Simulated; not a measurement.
# MoPt3: one candidate structure, part 3 of 3

Aim: relax MoPt3 from this start, A15 type (Pm-3n, No. 223), and see where it ends.

DFT PBE, scalar-relativistic, plane waves, PAW. The steps go on from the part before.

**4. Changing settings: preconditioner kerker, chi_scale 0.3, accuracy medium, ecutwfc left out**

input.yaml reads:

```yaml
crystal:
  lattice:
    - [5.0359959781, 0.0, 0.0]
    - [0.0, 5.0359959781, 0.0]
    - [0.0, 0.0, 5.0359959781]
  atoms:
    - { symbol: Mo, position: [0.0, 0.0, 0.0] }
    - { symbol: Mo, position: [0.5, 0.5, 0.5] }
    - { symbol: Pt, position: [0.0, 0.5, 0.25] }
    - { symbol: Pt, position: [0.0, 0.5, 0.75] }
    - { symbol: Pt, position: [0.25, 0.0, 0.5] }
    - { symbol: Pt, position: [0.75, 0.0, 0.5] }
    - { symbol: Pt, position: [0.5, 0.75, 0.0] }
    - { symbol: Pt, position: [0.5, 0.25, 0.0] }
kpoints:
  mp_grid: { grid: [8, 8, 8] }
hamiltonian:
  xc: pbe
scf:
  occupations: { method: gaussian, width: 0.1 }
  mixing: { preconditioner: kerker }
  initial_density: { chi_scale: 0.3 }
output:
  forces: true
  eigenvalues: true
  stress: true
accuracy: medium
```

The run is started by

```
dft run input.yaml --threads 1 --pin off --max-ram 2560MiB --backend cpu --events-out ev --progress --plain --runs-dir out
```

Log, shortened:

```text
Warning: RAYON_NUM_THREADS=1 ignored (pool sized by the plan → 1); use --threads N
[...]
Pseudopotentials: kind: paw
Pseudopotential: Mo, paw, valence charge 14, recommended cutoff 420 eV (normal), Mo.paw
Pseudopotential: Pt, paw, valence charge 18, recommended cutoff 420 eV (normal), Pt.paw
Functional definition: PBE
[...]
Crystal: 8 atoms, lattice volume = 127.719 Å³
[...]
  atom   5  Pt     0.00000000    -0.00000000     0.00000000
  atom   6  Pt     0.00000000     0.00000000     0.00000000
  atom   7  Pt     0.00000000     0.00000000    -0.00000000
  atom   8  Pt    -0.00000000    -0.00000000     0.00000000
[...]
--- Stress (GPa, compression-positive) ---
       -0.015677       0.000000       0.000000
       -0.000000      -0.015677      -0.000000
        0.000000      -0.000000      -0.015677
  P = ⅓ Tr σ = -0.0157 GPa (-0.157 kbar)
--- Band table (eV; the first three rows and the last of 35) ---
[...]
```

Wall time 22 s (1 thread of Arm Neoverse V2, shared host); peak memory 0.52 GiB.

```csv
run,ending,energy change,pressure (GPa),gap (eV),force (eV/Å),cycles,time
step 3,converged,0,0.0,0.00,0.00,-,92 s
variant,converged,0.0 meV/atom,0.0,0.00,0.00,9,22 s
```

Same state: the changed mixing and start leaves the energy within 0.5 meV/atom.

**5. Results**

This closing draws on all 3 parts. Changes of volume or cell count from the first structure of part 1.

Formation energies count from the elements, computed with the same settings in runs not shown here.

| quantity | value |
| --- | --- |
| cell | a = 5.036 Å, b = 5.036 Å, c = 5.036 Å, α = 90.00°, β = 90.00°, γ = 90.00° |
| space group | Pm-3n (No. 223) |
| volume | 15.96 Å³/atom |
| gap on the mesh | none (metal) |
| formation energy from the elements | -0.120 eV/atom |

**Reading.** The space group stayed Pm-3n, and from the first guess the volume went from 15.91 to 15.96 Å³/atom. With -0.12 eV/atom it lies under the elements, which doesn't yet make it stable against other compounds of them. The runs treat Pt without spin-orbit coupling.
